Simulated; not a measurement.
**K2Te3: one candidate structure**

Aim: relax K2Te3 from this start, A-type sesquioxide type (P-3m1, No. 164), and see where it ends.

Computed with an electronic-structure code (DFT PBE, scalar-relativistic, plane waves, PAW, unless a step's input says otherwise).

### 1 Starting point

The structure is trigonal, space group P-3m1 (No. 164). The conventional cell has a = 5.197 Å, b = 5.197 Å, c = 8.086 Å, α = 90.00°, β = 90.00°, γ = 120.00°. K (site symmetry 3m) is surrounded by 7 Te at 3.13 to 3.60 Å. Around Te (site symmetry -3m) lie 6 K at 3.60 Å. Te (site symmetry 3m) is surrounded by 4 K at 3.13 to 3.23 Å.

Coordinates:

```cif
data_structure
_symmetry_space_group_name_H-M 'P 1'
_symmetry_Int_Tables_number 1
_cell_length_a 5.1972
_cell_length_b 5.1972
_cell_length_c 8.0859
_cell_angle_alpha 90.000
_cell_angle_beta 90.000
_cell_angle_gamma 120.000
_cell_volume 189.14
loop_
_atom_site_label
_atom_site_type_symbol
_atom_site_fract_x
_atom_site_fract_y
_atom_site_fract_z
_atom_site_occupancy
K1 K 0.33333 0.66667 0.24500 1
K2 K 0.66667 0.33333 0.75500 1
Te1 Te 0.00000 0.00000 0.00000 1
Te2 Te 0.33333 0.66667 0.64500 1
Te3 Te 0.66667 0.33333 0.35500 1
```

### 2 Quick check of gap, pressure and forces

input.yaml

```yaml
crystal:
  lattice:
    - [5.1971588251, 0.0, 0.0]
    - [-2.5985794125, 4.50087157, 0.0]
    - [0.0, 0.0, 8.0859349232]
  atoms:
    - { symbol: K, position: [0.3333333333, 0.6666666667, 0.245] }
    - { symbol: K, position: [0.6666666667, 0.3333333333, 0.755] }
    - { symbol: Te, position: [0.0, 0.0, 0.0] }
    - { symbol: Te, position: [0.3333333333, 0.6666666667, 0.645] }
    - { symbol: Te, position: [0.6666666667, 0.3333333333, 0.355] }
basis:
  ecutwfc: 420
kpoints:
  mp_grid: { grid: [6, 6, 2] }
hamiltonian:
  xc: pbe
scf:
  occupations: { method: gaussian, width: 0.1 }
  lower_state_search: "off"
output:
  forces: true
  stress: true
  eigenvalues: true
```

Run with:

```bash
> dft run input.yaml --threads 1 --pin off --max-ram 2560MiB --backend cpu --events-out ev --progress --plain --runs-dir out
```

What it wrote (excerpt; [...] marks lines left out):

```text
Warning: RAYON_NUM_THREADS=1 ignored (pool sized by the plan → 1); use --threads N
[...]
Pseudopotentials: kind: paw
Pseudopotential: K, paw, valence charge 9, recommended cutoff 420 eV (normal), K.paw
Pseudopotential: Te, paw, valence charge 16, recommended cutoff 420 eV (normal), Te.paw
Functional definition: PBE
[...]
Crystal: 5 atoms, lattice volume = 189.144 Å³
Basis set: ecut = 420 eV, 3669 PW (Γ), exchange–correlation on 72×72×120 points (8 copies of the dense FFT grid, shifted against one another)
Bands: 40, of which v1, the nominal top of the filled ones, is band 33 counted from 1 (32 counted from 0)
Symmetry: 12 space group operations
Space group: P-3m1 (ITA 164), of the structure as read, at distance tolerance 5.7e-5 Å
[...]
SCF converged after 7 iterations
Free energy (F): -24015.776987 eV
[...]
E sigma→0 (E₀):  -24015.758904 eV
Entropy (-TS):   -0.036165 eV (-7.233 meV/atom)
Fermi energy:    4.957482 eV
[...]
--- Forces (eV/Å), atoms counted from 1 ---
  atom   1  K     -0.00000000     0.00000000    -1.04895834
  atom   2  K      0.00000000    -0.00000000     1.04895834
  atom   3  Te     0.00000000     0.00000000     0.00000000
  atom   4  Te    -0.00000000     0.00000000    -0.12001878
  atom   5  Te     0.00000000    -0.00000000     0.12001878
[...]
--- Stress (GPa, compression-positive) ---
        3.424828      -0.000000       0.000000
       -0.000000       3.424828      -0.000000
        0.000000      -0.000000      -0.272219
  P = ⅓ Tr σ = 2.1925 GPa (21.925 kbar)
--- Band table (eV; the first three rows and the last of 14) ---
[...]
```

It took 5.8 s on 1 thread of Arm Neoverse V1, shared host; peak memory 0.42 GiB.

The probe gives pressure 2.2 GPa, largest force 1.05 eV/Å, gap on this mesh none (metal). With stress or forces this large, a rough relaxation on a coarse mesh goes ahead of the careful one.

[end of part 1 of 3]
